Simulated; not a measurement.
**TaGe2: a trial structure relaxed**

The task: take a trial cell of TaGe2 to zero force and stress.

Program: an electronic-structure code. Level of theory: DFT PBE, scalar-relativistic, plane waves, PAW. These are calculated values, not measurements.

## 1. The structure to begin with

The structure is hexagonal, space group P6_3/mmc (No. 194). The conventional cell has a = 3.992 Å, b = 3.992 Å, c = 8.952 Å, α = 90.00°, β = 90.00°, γ = 120.00°. Around Ta (site symmetry -6m2) lie 3 Ge at 2.30 Å. Around Ge (site symmetry -6m2) lie 3 Ta at 2.30 Å. Ge (site symmetry -3m) is surrounded by 6 Ta at 3.21 Å and 6 Ge at 3.21 Å.

As a file:

```
CELL_PARAMETERS angstrom
3.99210 0.00000 0.00000
-1.99605 3.45726 0.00000
0.00000 0.00000 8.95198
ATOMIC_POSITIONS crystal
Ta 0.33333 0.66667 0.75000
Ta 0.66667 0.33333 0.25000
Ge 0.33333 0.66667 0.25000
Ge 0.66667 0.33333 0.75000
Ge 0.00000 0.00000 0.00000
Ge 0.00000 0.00000 0.50000
```

Recipe of the guess: random cell by space group and Wyckoff sites (P6_3/mmc, No. 194). The dimensions are guesses.

## 2. A first look at the guess

The input, input.yaml:

```yaml
crystal:
  lattice:
    - [3.99209725, 0.0, 0.0]
    - [-1.99604863, 3.45725763, 0.0]
    - [0.0, 0.0, 8.95198142]
  atoms:
    - { symbol: Ta, position: [0.33333333, 0.66666667, 0.75] }
    - { symbol: Ta, position: [0.66666667, 0.33333333, 0.25] }
    - { symbol: Ge, position: [0.33333333, 0.66666667, 0.25] }
    - { symbol: Ge, position: [0.66666667, 0.33333333, 0.75] }
    - { symbol: Ge, position: [0.0, 0.0, 0.0] }
    - { symbol: Ge, position: [0.0, 0.0, 0.5] }
basis:
  ecutwfc: 420
kpoints:
  mp_grid: { grid: [6, 6, 2] }
hamiltonian:
  xc: pbe
scf:
  occupations: { method: gaussian, width: 0.1 }
  lower_state_search: "off"
output:
  forces: true
  stress: true
  eigenvalues: true
```

Command:

```
$ dft run input.yaml --threads 1 --pin off --max-ram 2560MiB --backend cpu --events-out ev --progress --plain --runs-dir out
```

Standard output, cut to the lines that bear on the results:

```text
Warning: RAYON_NUM_THREADS=1 ignored (pool sized by the plan → 1); use --threads N
[...]
Pseudopotentials: kind: paw
Pseudopotential: Ta, paw, valence charge 13, recommended cutoff 420 eV (normal), Ta.paw
Pseudopotential: Ge, paw, valence charge 14, recommended cutoff 420 eV (normal), Ge.paw
Functional definition: PBE
[...]
Crystal: 6 atoms, lattice volume = 123.553 Å³
Basis set: ecut = 420 eV, 2429 PW (Γ), exchange–correlation on 54×54×120 points (8 copies of the dense FFT grid, shifted against one another)
Bands: 50, of which v1, the nominal top of the filled ones, is band 41 counted from 1 (40 counted from 0)
Symmetry: 24 space group operations
Space group: P63/mmc (ITA 194), of the structure as read, at distance tolerance 5.0e-5 Å
[...]
SCF converged after 8 iterations
Free energy (F): -37036.792906 eV
[...]
E sigma→0 (E₀):  -37036.773108 eV
Entropy (-TS):   -0.039595 eV (-6.599 meV/atom)
Fermi energy:    11.702885 eV
[...]
--- Forces (eV/Å), atoms counted from 1 ---
  atom   1  Ta    -0.00000000     0.00000000    -0.00000000
  atom   2  Ta     0.00000000    -0.00000000     0.00000000
  atom   3  Ge    -0.00000000     0.00000000    -0.00000000
  atom   4  Ge     0.00000000    -0.00000000     0.00000000
  atom   5  Ge     0.00000000    -0.00000000    -0.00000000
  atom   6  Ge    -0.00000000     0.00000000    -0.00000000
[...]
--- Stress (GPa, compression-positive) ---
       28.046274      -0.000000       0.000000
       -0.000000      28.046274      -0.000000
        0.000000      -0.000000      -8.802374
  P = ⅓ Tr σ = 15.7634 GPa (157.634 kbar)
--- Band table (eV; the first three rows and the last of 14) ---
[...]
```

Run time: 1.6 s. Hardware: 1 thread of AMD EPYC 9R45 (Zen 5), shared host; peak memory 0.43 GiB.

The probe gives pressure 15.8 GPa, largest force 0.00 eV/Å, gap on this mesh none (metal). A guess like this is first relaxed loosely on the coarse mesh.

(Part 1 of 4 ends here.)
